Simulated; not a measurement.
# C2H9BOSi2: molecular dynamics, part 2 of 2

Aim: follow the molecule's vibrations and see whether its bonds hold. The start is relaxed first. Runs: 107 steps of 2.5 fs at constant energy, with velocities drawn for 300 K; 183 steps of 0.5 fs under a Langevin thermostat at 500 K. SMILES of the start: C=C([SiH3])OB[SiH3].

RKS PBE0-D4/STO-3G.

### 10 Snapshots as a file

Extended XYZ, with forces in eV/Å:

```xyz
15
time_fs=13.0 T=235 dE=0.3618
C    -0.940   -0.210    1.226   -1.857    1.057    1.387
C     0.192   -0.677    0.736    0.204   -0.037   -0.057
Si    0.503   -2.434    0.151    0.489    1.040   -0.539
O     1.271    0.266    0.612   -0.167    1.181   -1.086
B     1.053    1.440   -0.110    2.422   -0.999    0.946
Si   -0.450    1.943   -1.196   -0.840   -0.121   -0.113
H    -1.846   -0.774    1.429    0.038   -0.790   -0.246
H    -1.099    0.826    1.583    0.610   -0.218   -0.449
H     0.886   -2.170   -1.220    0.032   -0.523   -0.032
H     1.619   -2.957    0.888    0.065   -0.279    0.082
H    -0.673   -3.258    0.219   -0.110    0.005    0.146
H     2.061    2.096   -0.131   -0.660   -0.303    0.208
H    -0.164    2.803   -2.328    0.104   -0.177    0.181
H    -1.474    2.575   -0.406   -0.094    0.225    0.029
H    -1.033    0.708   -1.637   -0.236   -0.060   -0.457
15
time_fs=26.0 T=203 dE=0.4769
C    -0.958   -0.150    1.211    0.863   -1.377   -0.583
C     0.196   -0.666    0.755    0.776    0.182   -1.138
Si    0.484   -2.436    0.093   -0.482    0.096   -0.045
O     1.301    0.269    0.594    0.050   -2.000    1.229
B     1.184    1.413   -0.053   -1.307    2.072   -1.020
Si   -0.472    1.907   -1.149    1.656    0.505   -0.574
H    -1.810   -0.842    1.293   -0.123    0.812    0.331
H    -0.946    0.923    1.379   -0.870    0.165    0.524
H     0.909   -2.511   -1.293   -0.114    0.490    0.171
H     1.429   -3.213    0.822    0.495    0.055    0.520
H    -0.765   -3.143    0.211   -0.173    0.162   -0.010
H     2.060    2.211    0.128   -0.259   -0.636   -0.326
H    -0.096    2.804   -2.238    0.032   -0.073    0.438
H    -1.479    2.615   -0.416   -0.276   -0.004    0.256
H    -1.061    0.826   -1.882   -0.268   -0.448    0.226
15
time_fs=39.0 T=208 dE=0.5230
C    -0.952   -0.155    1.178    1.213   -0.614   -0.170
C     0.230   -0.644    0.662   -2.775    0.042    1.122
Si    0.459   -2.434    0.067   -0.644    1.788   -0.133
O     1.343    0.219    0.626    0.274    1.978   -0.941
B     1.166    1.439   -0.036    0.452   -1.911    0.703
Si   -0.444    1.885   -1.103    0.855    1.302    0.707
H    -1.881   -0.700    1.319    0.129   -0.989   -0.421
H    -1.123    0.840    1.597    0.879    0.317   -0.248
H     0.919   -2.360   -1.308    0.043   -0.320    0.259
H     1.354   -3.071    0.971    0.382   -0.507    0.146
H    -0.897   -2.888    0.166   -0.053   -0.616   -0.119
H     2.146    2.096    0.053   -0.339    0.171   -0.124
H     0.043    2.923   -2.000   -0.488   -0.413   -0.309
H    -1.449    2.515   -0.292   -0.031    0.244    0.177
H    -1.163    0.816   -1.703    0.103   -0.474   -0.649
15
time_fs=52.5 T=218 dE=0.5070
C    -0.921   -0.232    1.153   -2.401    0.811    1.507
C     0.180   -0.643    0.604    2.753   -0.702   -0.185
Si    0.416   -2.383    0.066    0.781   -1.172   -1.403
O     1.368    0.218    0.626   -1.041   -1.581    0.306
B     1.171    1.357   -0.032    0.734    1.589   -0.880
Si   -0.383    1.908   -1.029   -0.469    0.164   -1.317
H    -1.796   -0.901    1.174    0.130    0.511    0.195
H    -0.963    0.753    1.640   -0.452   -0.209   -0.163
H     1.053   -2.431   -1.233   -0.072    0.175    0.062
H     1.288   -3.093    0.941    0.307   -0.014    0.536
H    -0.782   -3.168   -0.040   -0.430    0.340    0.169
H     2.072    2.082   -0.054    0.721    0.188    0.322
H    -0.218    2.827   -2.143    0.445    0.159    0.510
H    -1.344    2.494   -0.152   -0.525    0.111    0.177
H    -0.923    0.785   -1.734   -0.481   -0.369    0.165
15
time_fs=65.5 T=321 dE=0.3082
C    -0.969   -0.274    1.197   -0.149    0.041   -0.100
C     0.177   -0.654    0.632   -0.044   -0.315   -0.321
Si    0.404   -2.401    0.029    0.072    0.235    0.365
O     1.333    0.175    0.599    0.283    0.668   -0.171
B     1.326    1.381   -0.053   -1.383   -0.819    0.786
Si   -0.357    1.941   -1.000    1.273   -0.043    0.066
H    -1.818   -0.965    1.192    0.024    0.179    0.203
H    -1.119    0.723    1.600   -0.133    0.190    0.236
H     1.160   -2.436   -1.187   -0.010   -0.073   -0.334
H     1.169   -2.989    1.081    0.229   -0.580    0.172
H    -0.907   -2.995   -0.057    0.076   -0.102   -0.160
H     2.312    1.976    0.154    0.158    0.262   -0.407
H    -0.025    2.943   -1.990   -0.342   -0.159   -0.137
H    -1.369    2.448   -0.135   -0.152    0.527    0.412
H    -0.999    0.772   -1.534    0.099   -0.011   -0.611
15
time_fs=78.5 T=285 dE=0.4372
C    -1.026   -0.284    1.249    2.078   -0.138   -0.816
C     0.161   -0.677    0.646   -2.169    0.485    1.255
Si    0.410   -2.442    0.011   -1.072    0.553    0.051
O     1.319    0.155    0.573    0.440    0.142    0.470
B     1.366    1.378   -0.012   -0.673   -0.504   -1.047
Si   -0.280    1.988   -0.966    0.617    0.850   -0.867
H    -1.876   -0.957    1.369    0.178   -0.466   -0.291
H    -1.258    0.706    1.677    0.664   -0.091   -0.254
H     1.118   -2.456   -1.228    0.350    0.070   -0.300
H     1.040   -3.281    0.981    0.296   -0.159    0.301
H    -0.942   -2.897   -0.218    0.119   -0.184    0.003
H     2.442    1.903   -0.083   -0.669   -0.283    0.411
H    -0.059    2.989   -1.981    0.477    0.157    0.091
H    -1.165    2.667   -0.084   -0.595   -0.028    0.476
H    -0.984    1.014   -1.768   -0.040   -0.404    0.516
15
time_fs=91.5 T=309 dE=0.3970
C    -0.974   -0.299    1.286   -1.348   -0.492    0.634
C     0.113   -0.721    0.695    2.652   -1.180   -1.174
Si    0.384   -2.462   -0.013   -0.392    0.233   -0.222
O     1.306    0.123    0.604   -0.961   -1.848    0.684
B     1.270    1.273   -0.054    2.364    1.328    0.278
Si   -0.175    2.087   -0.962   -1.027   -0.629   -0.651
H    -1.794   -1.041    1.407    0.180    1.133    0.145
H    -0.987    0.723    1.650   -0.737    0.236    0.412
H     1.234   -2.341   -1.151    0.243    0.106   -0.392
H     1.003   -3.388    0.878    0.254   -0.040    0.578
H    -0.860   -3.076   -0.425   -0.059    0.316    0.083
H     2.341    1.827   -0.002   -0.699   -0.365   -0.073
H     0.284    3.105   -1.860   -0.186    0.157   -0.279
H    -1.101    2.599   -0.018   -0.389    0.665    0.404
H    -0.933    1.023   -1.595    0.105    0.380   -0.426
```

Reading of run 2. Against a set 500 K the second half averages 266 K with a spread of 50 K; 29 meV/atom has gone into potential energy, and a thermostat that acts over some 1000 fs has not made it up in 92 fs. The bonding pattern survives the run.

### 11 Outcome

The summary covers parts 1 to 2.

| quantity | value |
| --- | --- |
| relaxation of the start | 18 moves, 0.982 eV lower |
| run 1: length | 107 steps of 2.5 fs |
| run 1: temperature, first and last step | 300 and 21771 K |
| run 1: temperature, second half | mean 21186 K, from 20559 to 21825 K |
| run 1: potential energy, second half | +1084 meV/atom from this run's first step |
| run 1: largest change of the total energy | 3471.08 meV/atom |
| run 1: bonds formed or broken | 4 |
| run 2: length | 183 steps of 0.5 fs |
| run 2: temperature, first and last step | 467 and 309 K |
| run 2: temperature, second half | mean 266 K, from 173 to 368 K |
| run 2: potential energy, second half | +29 meV/atom from this run's first step |
| run 2: bonds formed or broken | 0 |

In words: Mean temperatures of the second halves: none that means anything (unstable run), 266 K. Bonds changed in run 1 (an artefact of the unstable or too long step). A run of 92 fs with 15 atoms shows the motion but fixes no equilibrium value. The nuclei move classically, without zero-point motion, which matters most for hydrogen. In so small a basis the energies are only a sketch.

Wall times with 15 atoms in the input: PBE0-D4/STO-3G relaxation, 3.1 min; PBE0-D4/STO-3G dynamics (2 runs), 14 to 23 min each. They ran on one thread (processor not recorded). Launch command: `dft run input.yaml --threads 1 --pin off --max-ram 2048MiB --backend cpu --events-out ev --progress --plain --runs-dir out`. This isn't a like-for-like benchmark. The program was a development build.
